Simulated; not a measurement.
# V2Te6Mo: the cost of one run

Method: DFT PBE, scalar-relativistic, plane waves, PAW.

1 further run of the same task is left out (set aside as unsound or not needed).

### Step 1. The system as given

It takes space group P-3m1 (No. 164, trigonal). The conventional cell has a = 3.576 Å, b = 3.576 Å, c = 22.547 Å, α = 90.00°, β = 90.00°, γ = 120.00°. V (site symmetry 3m) has 6 Te at 2.70 Å as nearest neighbours. Around Te (site symmetry 3m) lie 3 Mo at 2.76 Å. Around Te (site symmetry 3m) lie 3 V at 2.70 Å. Mo (site symmetry -3m) is surrounded by 6 Te at 2.76 Å.

As a file:

```xyz
9
Lattice="3.5760 0.0000 0.0000 -1.7880 3.0969 0.0000 0.0000 0.0000 22.5474" Properties=species:S:1:pos:R:3 pbc="T T T"
V     0.0000    0.0000   14.9890
V     0.0000    0.0000    7.5584
Te    1.7880    1.0323   20.7199
Te    1.7880    1.0323    5.8165
Te    1.7880    1.0323   13.2477
Te    0.0000    2.0646   16.7309
Te    0.0000    2.0646    1.8276
Te    0.0000    2.0646    9.2997
Mo    0.0000    0.0000    0.0000
```

The cell was relaxed beforehand at this level, from a generated guess; it needn't be the stable form of this composition. At a tolerance of 0.05 Å it has space group P-3m1 (No. 164); it has 27.74 Å³/atom, an uncorrected energy of -0.23 eV/atom over the elements.

### Step 2. Electronic structure at the relaxed geometry

The input, input.yaml:

```yaml
crystal:
  lattice:
    - [3.5759961979, 0.0, 0.0]
    - [-1.7879980989, 3.0969035512, 0.0]
    - [0.0, 0.0, 22.5474386677]
  atoms:
    - { symbol: V, position: [0.0, 0.0, 0.664778203], spin: 0.94 }
    - { symbol: V, position: [0.0, 0.0, 0.335221797], spin: 0.94 }
    - { symbol: Te, position: [0.6666666667, 0.3333333333, 0.9189448019] }
    - { symbol: Te, position: [0.6666666667, 0.3333333333, 0.2579682687] }
    - { symbol: Te, position: [0.6666666667, 0.3333333333, 0.5875483351] }
    - { symbol: Te, position: [0.3333333333, 0.6666666667, 0.7420317313] }
    - { symbol: Te, position: [0.3333333333, 0.6666666667, 0.0810551981] }
    - { symbol: Te, position: [0.3333333333, 0.6666666667, 0.4124516649] }
    - { symbol: Mo, position: [0.0, 0.0, 0.0] }
basis:
  ecutwfc: 420
kpoints:
  mp_grid: { grid: [12, 12, 2] }
  band_path:
    path:
      - [[0.0, 0.0, 0.0], [0.5, 0.0, 0.0], [0.33333333, 0.33333333, 0.0], [0.0, 0.0, 0.0], [0.0, 0.0, 0.5], [0.5, 0.0, 0.5], [0.33333333, 0.33333333, 0.5], [0.0, 0.0, 0.5]]
      - [[0.5, 0.0, 0.5], [0.5, 0.0, 0.0]]
      - [[0.33333333, 0.33333333, 0.5], [0.33333333, 0.33333333, 0.0]]
    npoints: 14
hamiltonian:
  xc: pbe
scf:
  occupations: { method: gaussian, width: 0.1 }
  n_extra_bands: 22
output:
  forces: true
  stress: true
  eigenvalues: true
  populations: true
  dos: { projected: true, de: 0.02, nscf_kmesh: { grid: [15, 15, 3] } }
  bader: true
  write_density: true
  write_potential: true
  elf: true
  volumetric_format: npy
magnetization:
  spin_polarized: true
checkpoint:
  read: start.run
  write: ck
  compress: false
  write_wavefunctions: false
  write_every: 100000
```

Started as:

```sh
dft run input.yaml --threads 4 --pin off --max-ram 8192MiB --backend cpu --events-out ev --progress --plain --runs-dir out
```

**Question.** How long does this run take on 4 threads of Arm Neoverse V2, shared host, and how much memory does it need?

About 2.2 min, with a peak of 2.6 GiB.
